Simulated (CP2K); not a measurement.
# GFN1-xTB run of C2H3F2Si (SMILES [H]/[C]=C\[SiH](F)F), part 2 of 2

CP2K 2026.2. Earlier steps stand in the parts before.

## 3. The quartet, same level

Contents of qs.inp:

```
&GLOBAL
   PROJECT_NAME qs
   RUN_TYPE ENERGY
   PRINT_LEVEL MEDIUM
&END

&FORCE_EVAL
   METHOD QS
   &DFT
      CHARGE 0
      MULTIPLICITY 4
      LSD T
      ! Quickstep
      &QS
         METHOD XTB
         EPS_DEFAULT 1.0E-10
         &XTB
            GFN_TYPE 1
            CHECK_ATOMIC_CHARGES F
         &END
      &END
      &POISSON
         PERIODIC NONE
         POISSON_SOLVER ANALYTIC
      &END
      ! SCF settings
      &SCF
         SCF_GUESS ATOMIC
         EPS_SCF 1.0E-07
         MAX_SCF 40
         &OT ON
            MINIMIZER DIIS
            PRECONDITIONER FULL_ALL
         &END
         &OUTER_SCF
            EPS_SCF 1.0E-07
            MAX_SCF 8
         &END
      &END
      ! extra output
      &PRINT
         &MOMENTS
            PERIODIC F
            REFERENCE COM
            MAX_MOMENT 1
         &END
         &MO_CUBES
            NLUMO 5
            NHOMO -1
            WRITE_CUBE F
         &END
         &HIRSHFELD OFF
         &END
      &END
   &END
   &SUBSYS
      ! vacuum box
      &CELL
         ABC [angstrom] 15.7 14.4 16.2
         PERIODIC NONE
      &END
      &COORD
         C      0.855200     0.475100     1.494400
         C      0.948700     0.119800     0.241900
         Si    -0.602400    -0.240700    -0.691900
         F     -0.572000    -1.723000    -1.260300
         F     -0.719900     0.713400    -1.955600
         H      0.063700     0.635800     2.215100
         H      1.921500     0.036900    -0.245900
         H     -1.802600    -0.074200     0.146400
      &END
      &TOPOLOGY
         &CENTER_COORDINATES
         &END
      &END
   &END
&END
```

On the command line:

```
$ OMP_NUM_THREADS=1 cp2k.psmp -i qs.inp -o qs.out
```

Standard output:

```text
CP2K| version string:                                       CP2K version 2026.2
 CP2K| Input file name                                                    qs.inp

 GLOBAL| Basis set file name                                           BASIS_SET
 GLOBAL| Potential file name                                           POTENTIAL
 GLOBAL| Coordinate file name                                      __STD_INPUT__
 GLOBAL| Method name                                                        CP2K
 GLOBAL| Project name                                                         qs
 GLOBAL| Run type                                                         ENERGY
 GLOBAL| FFT library                                                       FFTW3
 GLOBAL| Diagonalization library                                       ScaLAPACK
 GLOBAL| Global print level                                               MEDIUM
 GLOBAL| Total number of message passing processes                             1
 GLOBAL| Number of threads for this process                                    1
 GLOBAL| CPU model name                                                  UNKNOWN

 CELL| Volume [angstrom^3]:                                          3662.496000
 CELL| Vector a [angstrom]:      15.700     0.000     0.000   |a| =    15.700000
 CELL| Vector b [angstrom]:       0.000    14.400     0.000   |b| =    14.400000
 CELL| Vector c [angstrom]:       0.000     0.000    16.200   |c| =    16.200000
 CELL| Angle (b,c), alpha [degree]:                                    90.000000
 CELL| Angle (a,c), beta  [degree]:                                    90.000000
 CELL| Angle (a,b), gamma [degree]:                                    90.000000
 CELL| Numerically orthorhombic:                                             YES
 CELL| Periodicity                                                          NONE

 GENERATE|  Preliminary Number of Bonds generated:                             0
 GENERATE|  Achieved consistency in connectivity generation.

 xTB| Parameter file                                             xTB1_parameters
 xTB| Basis expansion STO-NG                                                   6
 xTB| Basis expansion STO-NG for Hydrogen                                      4
 xTB| Repulsive pair potential accuracy                               0.1000E-09
 xTB| Repulsive enhancement factor                                      0.000000
 xTB| Halogen interaction potential                                            T
 xTB| Halogen interaction potential cutoff radius                         20.000
 xTB| Nonbonded interactions                                                   F
 xTB| vdW potential type:                                              DFTD3(BJ)
 xTB| D3 Dispersion: Parameter                                         dftd3.dat
 xTB| Huckel constants ks kp kd                        1.850     2.250     2.000
 xTB| Huckel constants ksp k2sh                                  2.080     2.850
 xTB| Mataga-Nishimoto exponent                                            2.000
 xTB| Repulsion potential exponent                                         1.500
 xTB| Coordination number scaling kcn(s) kcn(p) kc     0.006    -0.003    -0.005
 xTB| Electronegativity scaling                                           -0.007
 xTB| Halogen potential scaling kxr kx2                          1.300     0.440
 xTB| SCC mixer:                                                       AUTO
 xTB| tblite accuracy:                                                 1.000E+00
 xTB| tblite SCC mixer damping:                                            0.400
 xTB| tblite SCC mixer iterations:                                           250
 xTB| tblite SCC mixer memory:                                               250
 xTB| tblite SCC mixer solver:                                         GVD
 xTB| tblite SCC mixer omega0:                                         1.000E-02
 xTB| tblite SCC mixer min weight:                                     1.000E+00
 xTB| tblite SCC mixer max weight:                                     1.000E+05
 xTB| tblite SCC mixer weight factor:                                  1.000E-02

 vdW POTENTIAL|                                                   Pair Potential
 vdW POTENTIAL|          DFT-D3 (Version 3.1)
 vdW POTENTIAL|          Potential Form: S. Grimme et al, JCP 132: 154104 (2010)
 vdW POTENTIAL|          BJ Damping: S. Grimme et al, JCC 32: 1456 (2011)
 vdW POTENTIAL|          Cutoff Radius [Bohr]:                             15.00
 vdW POTENTIAL|          s6 Scaling Factor:                               1.0000
 vdW POTENTIAL|          a1 Damping Factor:                               0.6300
 vdW POTENTIAL|          s8 Scaling Factor:                               2.4000
 vdW POTENTIAL|          a2 Damping Factor:                               5.0000
 vdW POTENTIAL|          Cutoff for CN calculation:                   0.1000E-05

 ATOMIC KIND INFORMATION

  1. Atomic kind: C                                     Number of atoms:       2

     Orbital Basis Set                                             Carbon_STO-6G

       Number of orbital shell sets:                                           2
       Number of orbital shells:                                               2
       Number of primitive Cartesian functions:                               12
       Number of Cartesian basis functions:                                    4
       Number of spherical basis functions:                                    4
       Norm type:                                                              2

[... 116 lines left out ...]
 Number of electrons:                                                         13
 Number of occupied orbitals:                                                 13
 Number of molecular orbitals:                                                13

 Number of orbital functions:                                                 31
 Number of independent orbital functions:                                     31

 SCF WAVEFUNCTION OPTIMIZATION

  ----------------------------------- OT ---------------------------------------
  Minimizer      : DIIS                : direct inversion
                                         in the iterative subspace
                                         using   7 DIIS vectors
                                         safer DIIS on
  Preconditioner : FULL_ALL            : diagonalization, state selective
  Precond_solver : DEFAULT
  stepsize       :    0.15000000                  energy_gap     :    0.08000000
  eps_taylor     :   0.10000E-15                  max_taylor     :             4
  ----------------------------------- OT ---------------------------------------

  Step     Update method      Time    Convergence         Total energy    Change
  ------------------------------------------------------------------------------
     1 OT DIIS     0.15E+00    0.0     0.04934655       -17.7165329472 -1.77E+01
     2 OT DIIS     0.15E+00    0.0     0.03043234       -17.7706783071 -5.41E-02
     3 OT DIIS     0.15E+00    0.0     0.00530513       -17.8156717998 -4.50E-02
[... 13 lines of this table left out ...]
    17 OT DIIS     0.15E+00    0.0     0.00000008       -17.8177490878 -7.46E-12

  *** SCF run converged in    17 steps ***

  Core Hamiltonian energy:                                    -17.97847982000897
  Repulsive potential energy:                                   0.13968151761344
  Electronic energy:                                            0.01835153481784
  DFTB3 3rd order energy:                                       0.00497966479335
  Dispersion energy:                                           -0.00228198499257
  Correction for halogen bonding:                               0.00000000000000

  Total energy:                                               -17.81774908777690

  outer SCF iter =    1 RMS gradient =   0.84E-07 energy =        -17.8177490878
  outer SCF loop converged in   1 iterations or   17 steps

 MULLIKEN POPULATION ANALYSIS

 # Atom  Element  Kind  Atomic population (alpha,beta)   Net charge  Spin moment
      1   C          1           2.934910     1.203654    -0.138564     1.731256
      2   C          1           2.439766     1.545105     0.015130     0.894661
      3   Si         2           1.866281     1.632689     0.501030     0.233593
[... 4 lines of this table left out ...]
      8   H          4           0.517069     0.509381    -0.026450     0.007688
 # Total charge and spin        16.000000    13.000000     0.000000

 TB_DIPOLE| Dipole type                                             non-periodic
 TB_DIPOLE| Ref. Point [Bohr]      14.32403095      14.19080212      13.89394320
 TB_DIPOLE| Moment [a.u.]           0.07680139       0.13748483       0.46725199
 TB_DIPOLE| Moment [Debye]          0.19520964       0.34945154       1.18763599
 TB_DIPOLE| Derivative [a.u.]       0.00000000       0.00000000       0.00000000

 -------------------------------------------------------------------------------
 ----                             MULTIGRID INFO                            ----
 -------------------------------------------------------------------------------
 total grid count     :          3422              cutoff [a.u.]            1.00

 PW_GRID| Information for grid number                                          2
 PW_GRID| Cutoff [a.u.]                                                      1.0
 PW_GRID| spherical cutoff:                                                   NO
 PW_GRID|   Bounds   1             -7       7                Points:          15
 PW_GRID|   Bounds   2             -7       7                Points:          15
 PW_GRID|   Bounds   3             -7       7                Points:          15
 PW_GRID| Volume element (a.u.^3)   7.323         Volume (a.u.^3)     24715.7484
 PW_GRID| Grid span                                                    FULLSPACE

 POISSON| Solver                                                        ANALYTIC
 POISSON| Periodicity                                                       NONE

  Eigenvalues of the occupied subspace spin            1
 ---------------------------------------------
      -0.84400978     -0.84398151     -0.64268069     -0.60237743
      -0.58411821     -0.56591308     -0.55754930     -0.55449839
      -0.55043159     -0.53335980     -0.52284691     -0.51687591
      -0.47590510     -0.45869417     -0.34625817     -0.25826554
 Fermi Energy [eV] :   -7.027763

  Eigenvalues of the occupied subspace spin            2
 ---------------------------------------------
      -0.84400978     -0.84398151     -0.64268069     -0.60237743
      -0.58411821     -0.56591308     -0.55754930     -0.55449839
      -0.55043159     -0.53335980     -0.52284691     -0.51687591
      -0.47590510
 Fermi Energy [eV] :  -12.950036

 ENERGY| Total FORCE_EVAL ( QS ) energy [hartree]            -17.817749087776896

 MEMORY| Estimated peak process memory [MiB]                                 153

 -------------------------------------------------------------------------------
 ----                             MULTIGRID INFO                            ----
 -------------------------------------------------------------------------------
 total grid count     :          8547              cutoff [a.u.]            1.00

 -------------------------------------------------------------------------------
 -                                                                             -
 -                                T I M I N G                                  -
 -                                                                             -
 -------------------------------------------------------------------------------
 SUBROUTINE                       CALLS  ASD         SELF TIME        TOTAL TIME
                                MAXIMUM       AVERAGE  MAXIMUM  AVERAGE  MAXIMUM
 CP2K                                 1  1.0    0.004    0.004    0.327    0.327
 qs_energies                          1  2.0    0.000    0.000    0.267    0.267
 scf_env_do_scf                       1  3.0    0.000    0.000    0.258    0.258
 scf_env_do_scf_inner_loop           17  4.0    0.001    0.001    0.250    0.250
 qs_scf_new_mos                      17  5.0    0.000    0.000    0.238    0.238
 qs_scf_loop_do_ot                   17  6.0    0.000    0.000    0.238    0.238
 ot_scf_mini                         17  7.0    0.000    0.000    0.229    0.229
 dbcsr_multiply_generic            1008 10.3    0.013    0.013    0.212    0.212
 ot_mini                             17  8.0    0.000    0.000    0.167    0.167
 qs_ot_get_derivative                34  9.0    0.000    0.000    0.140    0.140
 qs_ot_get_derivative_taylor         32 10.0    0.001    0.001    0.111    0.111
 make_m2s                          2016 11.3    0.007    0.007    0.091    0.091
 multiply_cannon                   1008 11.3    0.037    0.037    0.060    0.060
 qs_init_subsys                       1  2.0    0.001    0.001    0.055    0.055
 make_images                       2016 12.3    0.018    0.018    0.050    0.050
 -------------------------------------------------------------------------------

 -------------------------------------------------------------------------------
```

It took 0.52 s on 1 thread of Arm Neoverse V2, shared host.

## 4. Summary of results

What follows sums up all 2 parts.

Level: GFN1-xTB.

| quantity | value |
| --- | --- |
| doublet: total energy | -18.01631 Eh |
| doublet: dipole moment (from atomic charges alone) | 1.40 D |
| doublet: HOMO energy (highest over α and β) | -9.44 eV |
| doublet: dispersion energy | -5.99 kJ/mol |
| quartet: total energy | -17.81775 Eh |
| quartet: dipole moment (from atomic charges alone) | 1.25 D |
| quartet: HOMO energy (highest over α and β) | -7.03 eV |
| quartet: dispersion energy | -5.99 kJ/mol |
| vertical energy of the quartet above the doublet | 5.403 eV |

What this shows: The method runs without spin polarisation, so open shells lack the exchange term that lowers high spin: such gaps come out too high and can have the wrong sign. At this shape the quartet lies 5.40 eV (521 kJ/mol) above the doublet. The dipole (doublet) comes from point charges on the atoms alone, without atomic dipoles, so it is partial. The dipole (quartet) comes from point charges on the atoms alone, without atomic dipoles, so it is partial.
